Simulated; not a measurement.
# HfTe3: the cost of one run

Method: DFT PBE, scalar-relativistic, plane waves, PAW.

1 further run of the same task is left out (it didn't finish).

**1. Starting point**

The structure is orthorhombic, space group Fmmm (No. 69). The conventional cell has a = 6.858 Å, b = 7.249 Å, c = 9.732 Å, α = 90.00°, β = 90.00°, γ = 90.00°. Around Hf (site symmetry mmm) lie 6 Te at 3.03 to 3.43 Å. Around Te (site symmetry 2/m) lie 2 Hf at 3.03 Å and 4 Te at 3.03 to 3.43 Å. Te (site symmetry mmm) has 4 Te at 3.03 Å and 2 Hf at 3.43 Å in its first shell of neighbours.

Coordinates:

```
CELL_PARAMETERS angstrom
0.00000 3.62457 4.86619
3.42909 0.00000 4.86619
3.42909 3.62457 0.00000
ATOMIC_POSITIONS crystal
Hf 0.50000 0.50000 0.50000
Te 0.00000 0.50000 0.50000
Te 0.50000 0.00000 0.00000
Te 0.00000 0.00000 0.00000
```

A structure generator made this guess: random cell by space group and Wyckoff sites (Fmmm, No. 69). Its size is a rough estimate.

**2. Probe: one point on a coarse mesh**

Contents of input.yaml:

```yaml
crystal:
  lattice:
    - [0.0, 3.62457437, 4.86618926]
    - [3.42908858, 0.0, 4.86618926]
    - [3.42908858, 3.62457437, 0.0]
  atoms:
    - { symbol: Hf, position: [0.5, 0.5, 0.5] }
    - { symbol: Te, position: [0.0, 0.5, 0.5] }
    - { symbol: Te, position: [0.5, 0.0, 0.0] }
    - { symbol: Te, position: [0.0, 0.0, 0.0] }
basis:
  ecutwfc: 420
kpoints:
  mp_grid: { grid: [4, 4, 4] }
hamiltonian:
  xc: pbe
scf:
  occupations: { method: gaussian, width: 0.1 }
  lower_state_search: "off"
output:
  forces: true
  stress: true
  eigenvalues: true
```

Launch:

```sh
$ dft run input.yaml --threads 1 --pin off --max-ram 2560MiB --backend cpu --events-out ev --progress --plain --runs-dir out
```

What time and memory should one allow on 1 thread of Intel Xeon 6975P-C (Granite Rapids), shared host?

About 4 s, with a peak of 0.48 GiB.
